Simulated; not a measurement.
# Na started in the widest void in rocksalt CaS, 65 atoms, charge +1

Wanted: geometry and frontier levels of the defect cell, compared across PBEsol and HSE06.

Method: density functional theory, PAW datasets, plane waves.

### Step 1. The starting cell

65 atoms (32 S, 32 Ca, 1 Na); a = 11.266 Å, b = 11.266 Å, c = 11.266 Å, α = 90.00°, β = 90.00°, γ = 90.00°. All atoms were shaken off their sites by about 0.02 Å along each axis. Defect site 1: (0.375, 0.375, 0.375).

The runs, in order: (2) PBEsol relaxation at the single k point (¼, ¼, ¼), on 8 threads of Arm Neoverse-V1; (3) HSE06 single point at the single k point (¼, ¼, ¼), on 8 threads of Arm Neoverse-V1.

### Step 2. PBEsol relaxation in the fixed cell

File in.yaml:

```yaml
crystal:
  lattice:
    - [11.266438, 0.000000, 0.000000]
    - [0.000000, 11.266438, 0.000000]
    - [0.000000, 0.000000, 11.266438]
  atoms:
    - { symbol: S, position: [0.250249, 0.001770, 0.998901] }
    - { symbol: S, position: [0.249930, 0.999948, 0.499832] }
    - { symbol: S, position: [0.252020, 0.499468, 0.999683] }
    - { symbol: S, position: [0.251056, 0.501594, 0.500541] }
    - { symbol: S, position: [0.748209, 0.001095, 0.000444] }
    - { symbol: S, position: [0.750789, 0.000774, 0.500864] }
    - { symbol: S, position: [0.751358, 0.498811, 0.002718] }
    - { symbol: S, position: [0.749062, 0.498179, 0.501691] }
    - { symbol: S, position: [0.999924, 0.249539, 0.995233] }
    - { symbol: S, position: [0.999721, 0.255113, 0.502128] }
    - { symbol: S, position: [0.003310, 0.749603, 0.002337] }
    - { symbol: S, position: [0.999249, 0.748883, 0.503598] }
    - { symbol: S, position: [0.501037, 0.249180, 0.999882] }
    - { symbol: S, position: [0.496120, 0.246236, 0.501327] }
    - { symbol: S, position: [0.501255, 0.749610, 0.999526] }
    - { symbol: S, position: [0.500452, 0.747474, 0.501807] }
    - { symbol: S, position: [0.002359, 0.997602, 0.251353] }
    - { symbol: S, position: [0.995691, 0.996811, 0.748950] }
    - { symbol: S, position: [0.000211, 0.498019, 0.250566] }
    - { symbol: S, position: [0.997724, 0.496245, 0.752403] }
    - { symbol: S, position: [0.499585, 0.001951, 0.249262] }
    - { symbol: S, position: [0.500706, 0.000581, 0.748409] }
    - { symbol: S, position: [0.501276, 0.500837, 0.249467] }
    - { symbol: S, position: [0.501618, 0.502501, 0.749211] }
    - { symbol: S, position: [0.248091, 0.248678, 0.251299] }
    - { symbol: S, position: [0.248632, 0.249724, 0.751711] }
    - { symbol: S, position: [0.246633, 0.751844, 0.252614] }
    - { symbol: S, position: [0.247598, 0.747742, 0.749177] }
    - { symbol: S, position: [0.750116, 0.252418, 0.252400] }
    - { symbol: S, position: [0.750941, 0.250325, 0.748200] }
    - { symbol: S, position: [0.750908, 0.751765, 0.251616] }
    - { symbol: S, position: [0.749742, 0.748680, 0.750644] }
    - { symbol: Ca, position: [0.999401, 0.999055, 0.998617] }
    - { symbol: Ca, position: [0.999385, 0.001109, 0.499993] }
    - { symbol: Ca, position: [0.998600, 0.499001, 0.999544] }
    - { symbol: Ca, position: [0.997325, 0.499963, 0.498837] }
    - { symbol: Ca, position: [0.497250, 0.001582, 0.999142] }
    - { symbol: Ca, position: [0.501151, 0.999076, 0.499228] }
    - { symbol: Ca, position: [0.500227, 0.499351, 0.004353] }
    - { symbol: Ca, position: [0.499550, 0.500375, 0.501328] }
    - { symbol: Ca, position: [0.251886, 0.248910, 0.998820] }
    - { symbol: Ca, position: [0.249460, 0.250864, 0.500168] }
    - { symbol: Ca, position: [0.252373, 0.749089, 0.999303] }
    - { symbol: Ca, position: [0.244383, 0.749712, 0.504483] }
    - { symbol: Ca, position: [0.746796, 0.252787, 0.003231] }
    - { symbol: Ca, position: [0.749779, 0.250462, 0.499982] }
    - { symbol: Ca, position: [0.748457, 0.748104, 0.000708] }
    - { symbol: Ca, position: [0.752497, 0.751029, 0.498740] }
    - { symbol: Ca, position: [0.248412, 0.000645, 0.252516] }
    - { symbol: Ca, position: [0.248729, 0.999626, 0.753149] }
    - { symbol: Ca, position: [0.250495, 0.498053, 0.250465] }
    - { symbol: Ca, position: [0.249087, 0.500416, 0.746786] }
    - { symbol: Ca, position: [0.750633, 0.001930, 0.249985] }
    - { symbol: Ca, position: [0.751327, 0.003197, 0.748797] }
    - { symbol: Ca, position: [0.749374, 0.499255, 0.251944] }
    - { symbol: Ca, position: [0.751503, 0.499598, 0.751189] }
    - { symbol: Ca, position: [0.999573, 0.251276, 0.252289] }
    - { symbol: Ca, position: [0.001351, 0.249951, 0.751273] }
    - { symbol: Ca, position: [0.999961, 0.749174, 0.249258] }
    - { symbol: Ca, position: [0.002815, 0.748275, 0.754057] }
    - { symbol: Ca, position: [0.500369, 0.251736, 0.252722] }
    - { symbol: Ca, position: [0.501913, 0.251457, 0.749099] }
    - { symbol: Ca, position: [0.504346, 0.750607, 0.252430] }
    - { symbol: Ca, position: [0.502477, 0.751029, 0.750775] }
    - { symbol: Na, position: [0.375084, 0.374527, 0.376432] }
  symmetry: { detect: false }
kpoints:
  mp_grid: { grid: [1, 1, 1], shift: [0.25, 0.25, 0.25] }
hamiltonian:
  xc: pbesol
total_charge: 1
scf:
  occupations: { method: fermi_dirac, width: 0.01 }
relax:
  f_tol: 0.03
  max_steps: 80
  escape_saddle: false
  adjacent_minimum: "off"
output:
  forces: true
  eigenvalues: true
  populations: true
  charged_corrections: { epsilon: 9.3 }
```

On the command line:

```
$ dft run in.yaml --threads 8 --pin off --max-ram 17100MiB --runs-dir r --events-out ev --progress --plain
```

The log of the run:

```text
Pseudopotentials: kind: paw
Functional definition: PBEsol
  exchange = pbesol_x
  correlation = pbesol_c
Crystal: 65 atoms, lattice volume = 1430.079 Å³
Basis set: ecut = 420 eV, 28017 PW (Γ), exchange–correlation on 160×160×160 points (8 copies of the dense FFT grid, shifted against one another)
Bands: 325, of which v1, the nominal top of the filled ones, is band 260 counted from 1 (259 counted from 0)
Symmetry: 1 space group operations
k-points: 1
Non-local potential: S, projectors of the file, l = 0: 2, l = 1: 2, l = 2: 2
Non-local potential: Ca, projectors of the file, l = 0: 3, l = 1: 2, l = 2: 2
Non-local potential: Na, projectors of the file, l = 0: 3, l = 1: 2, l = 2: 1
PAW form: soft (Blöchl's): semilocal exchange-correlation on the pseudo side does not see the compensation charge
PAW frozen core: S, regenerated for the run's functional, and the local potential with it (the file was generated under x = pbe(κ = 0.804, μ = 0.2195149727645171), c = pbe(β = 0.06672455060314922))
PAW frozen core: Ca, regenerated for the run's functional, and the local potential with it (the file was generated under x = pbe(κ = 0.804, μ = 0.2195149727645171), c = pbe(β = 0.06672455060314922))
PAW frozen core: Na, regenerated for the run's functional, and the local potential with it (the file was generated under x = pbe(κ = 0.804, μ = 0.2195149727645171), c = pbe(β = 0.06672455060314922))
PAW one-centre angular grid: S, 110 points (default); XC on 64 Gauss nodes
PAW one-centre angular grid: Ca, 110 points (default); XC on 64 Gauss nodes
PAW one-centre angular grid: Na, 110 points (default); XC on 64 Gauss nodes
Initial density: superposition of atomic densities (neutral atoms scaled as one to the charged cell's electrons: chi_scale 0, normalization atom), corrected by the library's trained network
Initial wavefunctions: pseudopotential atomic-orbital guess
Functional: x = pbesol(κ = 0.804, μ = 0.12345679012345678), c = pbesol(β = 0.046)
SCF iter   1: F=—  HF=-87338.160673 eV  |F-HF|=—  |Δ(HF+E_count)|=         —  Δρ=4.10e-3  dr2=4.85e-1  ethr=1.77e-3  ⟨swp⟩=10.0  Hψ=1774  notcnv=0  defer=47
preconditioner: auto → Resta (q_TF=auto, 2.305 Å⁻¹)  ε∞=2.8  [insulator: Δε(μ)=2.661 eV  Ē_g=15.445 eV  σ=0.010 eV  W_gap=1.00  n_scr=304 (ndim 8)  ℏωp=20.8 eV  f_vac=0.000  D(μ)=0.00/eV (n_scr^D=0)  ε∞_Penn≈2.8]
SCF iter   2: F=—  HF=-87338.019662 eV  |F-HF|=—  |Δ(HF+E_count)|=   1.41e-1  Δρ=1.47e-3  dr2=4.99e-2  ethr=9.32e-5  ⟨swp⟩=2.0  Hψ=476  notcnv=0  defer=59
SCF iter   3: F=—  HF=-87338.007681 eV  |F-HF|=—  |Δ(HF+E_count)|=   1.20e-2  Δρ=5.07e-4  dr2=3.37e-3  ethr=9.60e-6  ⟨swp⟩=3.0  Hψ=499  notcnv=0  defer=59
SCF iter   4: F=—  HF=-87338.006291 eV  |F-HF|=—  |Δ(HF+E_count)|=   1.39e-3  Δρ=1.34e-4  dr2=7.04e-4  ethr=6.47e-7  ⟨swp⟩=2.0  Hψ=532  notcnv=0  defer=59
SCF iter   5: F=—  HF=-87338.006168 eV  |F-HF|=—  |Δ(HF+E_count)|=   1.23e-4  Δρ=3.39e-5  dr2=1.42e-5  ethr=1.35e-7  ⟨swp⟩=2.0  Hψ=490  notcnv=0  defer=59
SCF iter   6: F=-87338.006174 eV  HF=-87338.006174 eV  |F-HF|=6.90e-7  |Δ(HF+E_count)|=   6.70e-6  Δρ=9.14e-6  dr2=1.71e-6  ethr=2.73e-9  ⟨swp⟩=19.0  Hψ=2059  notcnv=0
SCF 1 converged in 6 iterations: F = -87338.006174 eV  dr2 = 1.71e-6
relax step   1: F+E_penalty+E_count = -87338.00617372 eV  Δ(F+E_penalty+E_count) = +0.000e0 eV  max|allowed force component| = 1.604e0 eV/Å  Δτ_max = 0.0000 Å  (6 SCF iters, dr2 threshold 2.25e-5 eV, accepted)
[... 10 lines left out ...]
relax step   2: F+E_penalty+E_count = -87339.31429552 eV  Δ(F+E_penalty+E_count) = -1.308e0 eV  max|allowed force component| = 3.580e-1 eV/Å  Δτ_max = 0.1956 Å  (5 SCF iters, dr2 threshold 1.00e-4 eV, accepted)
[... 6 lines left out ...]
relax step   3: F+E_penalty+E_count = -87339.62066902 eV  Δ(F+E_penalty+E_count) = -3.064e-1 eV  max|allowed force component| = 1.577e-1 eV/Å  Δτ_max = 0.1344 Å  (6 SCF iters, dr2 threshold 8.01e-6 eV, accepted)
[... 7 lines left out ...]
relax step   4: F+E_penalty+E_count = -87339.64424408 eV  Δ(F+E_penalty+E_count) = -2.358e-2 eV  max|allowed force component| = 7.147e-2 eV/Å  Δτ_max = 0.0241 Å  (5 SCF iters, dr2 threshold 1.55e-6 eV, accepted)
[... 7 lines left out ...]
relax step   5: F+E_penalty+E_count = -87339.65116414 eV  Δ(F+E_penalty+E_count) = -6.920e-3 eV  max|allowed force component| = 1.557e-2 eV/Å  Δτ_max = 0.0158 Å  (5 SCF iters, dr2 threshold 9.91e-7 eV, accepted)
[... 6 lines left out ...]
relax step   6: F+E_penalty+E_count = -87339.65116421 eV  Δ(F+E_penalty+E_count) = -6.483e-8 eV  max|allowed force component| = 1.557e-2 eV/Å  Δτ_max = 0.0000 Å  (3 SCF iters, accepted)
SCF converged after 3 iterations
Free energy (F): -87339.651164 eV
Harris-Foulkes:  -87339.651164 eV  (|F-HF|=1.04e-8)
Internal energy: -87339.651164 eV  (E = F + TS)
E sigma→0 (E₀):  -87339.651164 eV
Fermi energy:    7.524489 eV
--- Per-component energies (eV) ---
  E_band       = -4269.613861
  E_kinetic    = 12491.019355
  E_local      = -27191.694638  (includes V_loc(G=0)·N_el)
  E_nonlocal   = 3090.654547
  E_hartree    = 8984.640518
  E_xc         = -7506.080355
  E_vxc        = -8356.253898  (∫ρ·V_xc dr)
  E_paw        = -45725.687097  (= ΣΔE_a)
  E_vpaw       = -2272.620402  (= ΣTr[D̂ρ^β])
  E_aug_tail   = -0.000156  (compensation charges beyond the density's cutoff)
  E_ewald      = -31488.341830
  E_core_change = 5.838490  (= ΣΔE_core)
  E_smearing   = -0.000000  (= −TS)
  E_closure    = 0.000000  (closes the sum)
  E_deformation_potential = 15.038258  (in the stress; not in F)
  Σ components = -87339.651164   (vs F -87339.651164, Δ=0.00e0)
--- Forces (eV/Å), atoms counted from 1 ---
  atom   1  S     -0.00193127     0.00120679    -0.00025578
  atom   2  S     -0.00063635    -0.00964011     0.00004236
  atom   3  S      0.00109425     0.00030343    -0.00732386
  atom   4  S     -0.00197808    -0.00405554    -0.00238860
  atom   5  S      0.00409366    -0.00274910     0.00258378
  atom   6  S     -0.00150873     0.00483808    -0.00443197
  atom   7  S     -0.00310762     0.00021019     0.00804375
  atom   8  S      0.01378684    -0.00369729    -0.00782863
  atom   9  S     -0.00045746    -0.00094801     0.00803712
  atom  10  S     -0.01372069     0.00089427    -0.00504852
  atom  11  S     -0.00356454     0.00333061    -0.00131615
  atom  12  S      0.00008270    -0.00248481    -0.00077303
  atom  13  S      0.00164864     0.00222696    -0.00832128
  atom  14  S      0.00160535     0.00676280    -0.00478296
  atom  15  S      0.00186496    -0.00452544     0.00767185
  atom  16  S      0.00145438     0.01294186    -0.00540454
  atom  17  S     -0.00346895     0.00480292    -0.00075306
  atom  18  S     -0.00054064    -0.00454754     0.00192260
  atom  19  S     -0.01463242    -0.00363371     0.00173354
  atom  20  S      0.00194862     0.00170196    -0.00286458
  atom  21  S      0.00429306    -0.01143003     0.00020887
  atom  22  S     -0.00146457     0.00463652    -0.00112726
  atom  23  S      0.00331942    -0.00493616    -0.00030103
  atom  24  S     -0.00084741    -0.00356075     0.01556557
  atom  25  S     -0.00216054     0.00729277     0.00082782
  atom  26  S      0.00067082    -0.00050528     0.00900902
  atom  27  S      0.00151541     0.00381961    -0.00120293
  atom  28  S     -0.00302597    -0.00066124     0.00080031
  atom  29  S      0.01345876     0.00323646     0.00129479
  atom  30  S     -0.00294110     0.00077875    -0.00181770
  atom  31  S     -0.00328237    -0.00376179    -0.00135421
  atom  32  S      0.00568065     0.00262891     0.00486260
  atom  33  Ca     0.00151463    -0.00016161    -0.00413631
  atom  34  Ca     0.00239768     0.00180131    -0.00018751
  atom  35  Ca     0.00244134    -0.00307513    -0.00384744
  atom  36  Ca     0.00833389    -0.00288543     0.00252370
  atom  37  Ca    -0.00382290     0.00326748    -0.00197094
  atom  38  Ca    -0.00159509    -0.00941160     0.00048919
  atom  39  Ca    -0.00173997    -0.00233625    -0.01006890
  atom  40  Ca    -0.01008579     0.00324409     0.00599789
  atom  41  Ca     0.00123593    -0.00089710     0.00082042
  atom  42  Ca     0.00115074     0.00260587     0.00023362
  atom  43  Ca     0.00078808     0.00109059     0.00122884
  atom  44  Ca     0.00212540    -0.00115300    -0.00056275
  atom  45  Ca    -0.00093001     0.00153827    -0.00836928
  atom  46  Ca    -0.00058641    -0.00143471     0.00858145
  atom  47  Ca    -0.00010989     0.00079917    -0.00519697
  atom  48  Ca    -0.00489832     0.00173183     0.00483926
  atom  49  Ca     0.00225047    -0.00192196     0.00235769
  atom  50  Ca     0.00321787     0.00119984    -0.00242982
  atom  51  Ca     0.00009660     0.00251513     0.00523213
  atom  52  Ca     0.00337622     0.00033466    -0.00341741
  atom  53  Ca    -0.00298922    -0.00317206     0.00200141
  atom  54  Ca    -0.00278230    -0.00012948    -0.00162014
  atom  55  Ca     0.00158652     0.00349646    -0.00040063
  atom  56  Ca    -0.00542041    -0.00062122    -0.00123206
  atom  57  Ca     0.00929273    -0.00049588     0.00030555
  atom  58  Ca     0.00073295     0.00235759     0.00031985
  atom  59  Ca     0.00905715     0.00073804     0.00073993
  atom  60  Ca    -0.00106199    -0.00187136     0.00271377
  atom  61  Ca    -0.00828866    -0.00400551     0.00083616
  atom  62  Ca     0.00173988     0.00305656    -0.00125479
  atom  63  Ca    -0.00496495     0.00578610     0.00776048
  atom  64  Ca     0.00226849    -0.00493128    -0.01007108
  atom  65  Na    -0.00158137     0.00245608     0.00250077
  max |Σ_I F_I| component: 2.40e-5 eV/Å
--- Charged-cell corrections in eV (Makov–Payne, q = +1.000 e, ε = 9.300) ---
  F (periodic)     = -87339.651164  (uncorrected; the corrections below are reported, never added to it)
  E_corr1          = +0.194965  (monopole, q²α_M/2εL)
  F Makov-Payne    = -87339.456199  (F + E_corr1; no measured alignment; for a localised charge, not one spread in a band: unchecked)
--- Band table (eV) ---
  k-point 0: bands = [... 248 lower levels ..., "5.5389", "5.5395", "5.5416", "5.5908", "5.6789", "5.6803", "5.6996", "5.7774", "5.7781", "5.7990", "6.0770", "6.0772", "8.9685", "8.9839", "8.9840", "9.3340", "9.3347", "9.3644", "9.9393", "9.9396", "9.9967", "10.2057", "10.2070", "10.2822", ... 53 higher levels ...]
--- Relaxed structure (6 steps of the walk, 6 accepted, 0 SCFs on fresh bases) ---
  F+E_penalty+E_count = -87339.65116421 eV   max|allowed force component| = 1.557e-2 eV/Å
  atoms:
    - { symbol: S, position: [0.2503208383062011, 0.00044422542107059383, 1.0011451854473126] }
    - { symbol: S, position: [0.24907347772749036, 0.9967992616338898, 0.5015449687225176] }
[... 1 atom left out ...]
    - { symbol: S, position: [0.24763713348178923, 0.5023763483057119, 0.5029779611734484] }
[... 9 atoms left out ...]
    - { symbol: S, position: [0.5022907331467522, 0.24755887783038294, 0.5030662205470335] }
[... 8 atoms left out ...]
    - { symbol: S, position: [0.5022452230555117, 0.5023967011912497, 0.24834064044674467] }
[... 1 atom left out ...]
    - { symbol: S, position: [0.24757263192227713, 0.24749882122131783, 0.24824871999001563] }
[... 14 atoms left out ...]
    - { symbol: Ca, position: [0.5149606033093926, 0.5148375200700606, 0.5154525839955758] }
[... 1 atom left out ...]
    - { symbol: Ca, position: [0.2350883635413307, 0.23508895798620844, 0.5154563718340279] }
[... 8 atoms left out ...]
    - { symbol: Ca, position: [0.23512959771271164, 0.5147727260332199, 0.23573437114235274] }
[... 9 atoms left out ...]
    - { symbol: Ca, position: [0.5148060720765277, 0.23518931718766045, 0.23577796768145032] }
[... 3 atoms left out ...]
    - { symbol: Na, position: [0.3749851247931739, 0.37493466989013846, 0.3756906616567211] }
--- Löwdin populations: 65 sites ---
  site symbol       q [e]
     0      S      7.2633
     1      S      7.2613
     2      S      7.2613
     3      S      7.2559
     4      S      7.2631
     5      S      7.2635
     6      S      7.2636
     7      S      7.2611
     8      S      7.2633
     9      S      7.2613
    10      S      7.2630
    11      S      7.2636
    12      S      7.2613
    13      S      7.2559
    14      S      7.2636
    15      S      7.2610
    16      S      7.2633
    17      S      7.2631
    18      S      7.2613
    19      S      7.2636
    20      S      7.2612
    21      S      7.2636
    22      S      7.2560
    23      S      7.2610
    24      S      7.2550
    25      S      7.2613
    26      S      7.2612
    27      S      7.2632
    28      S      7.2613
    29      S      7.2632
    30      S      7.2632
    31      S      7.2625
    32     Ca      8.4386
    33     Ca      8.4385
    34     Ca      8.4385
    35     Ca      8.4366
    36     Ca      8.4385
    37     Ca      8.4366
    38     Ca      8.4367
    39     Ca      8.4206
    40     Ca      8.4364
    41     Ca      8.4203
    42     Ca      8.4387
    43     Ca      8.4365
    44     Ca      8.4387
    45     Ca      8.4366
    46     Ca      8.4386
    47     Ca      8.4384
    48     Ca      8.4364
    49     Ca      8.4387
    50     Ca      8.4204
    51     Ca      8.4365
    52     Ca      8.4387
    53     Ca      8.4386
    54     Ca      8.4366
    55     Ca      8.4384
    56     Ca      8.4365
    57     Ca      8.4386
    58     Ca      8.4386
    59     Ca      8.4386
    60     Ca      8.4204
    61     Ca      8.4365
    62     Ca      8.4366
    63     Ca      8.4384
    64     Na      8.4266
  spilling = 0.017819 (of n_electrons = 520.000000)
```

Run time: 1.8 min. Hardware: 8 threads of Arm Neoverse-V1, shared host; peak memory 2.6 GiB.

Recorded steps of the relaxation:

| accepted step | energy change (eV) | largest force component (eV/Å) | SCF cycles |
| --- | --- | --- | --- |
| 1 | 0.000 | 1.604 | 6 |
| 2 | -1.308 | 0.358 | 5 |
| 3 | -1.614 | 0.158 | 6 |
| 4 | -1.638 | 0.071 | 5 |
| 5 | -1.645 | 0.016 | 5 |
| 6 | -1.645 | 0.016 | 3 |

Largest shifts, less the median shift:

| atom | shift (Å) | dx | dy | dz |
| --- | --- | --- | --- | --- |
| Ca61 | 0.315 | 0.162 | -0.192 | -0.190 |
| Ca51 | 0.301 | -0.174 | 0.183 | -0.165 |
| Ca42 | 0.300 | -0.162 | -0.183 | 0.173 |
| Ca40 | 0.284 | 0.173 | 0.157 | 0.160 |
| Ca45 | 0.091 | 0.061 | -0.043 | -0.053 |
| S10 | 0.081 | -0.033 | -0.073 | -0.005 |
| S14 | 0.073 | 0.069 | 0.009 | 0.021 |
| Ca44 | 0.069 | 0.058 | 0.000 | -0.038 |

Neighbours of the placed atom Na65, before and after:

| atom | before (Å) | after (Å) | own shift (Å) |
| --- | --- | --- | --- |
| S14 | 2.435 | 2.485 | 0.074 |
| S23 | 2.468 | 2.485 | 0.024 |
| S4 | 2.441 | 2.485 | 0.048 |
| S25 | 2.459 | 2.487 | 0.037 |
| Ca61 | 2.418 | 2.729 | 0.312 |
| Ca42 | 2.426 | 2.729 | 0.296 |
| Ca40 | 2.441 | 2.730 | 0.286 |
| Ca51 | 2.433 | 2.730 | 0.305 |

Top filled level 6.077 eV, lowest empty level 8.968 eV: 2.89 eV apart at the single k point (¼, ¼, ¼).

(Continued in part 2 of 2.)
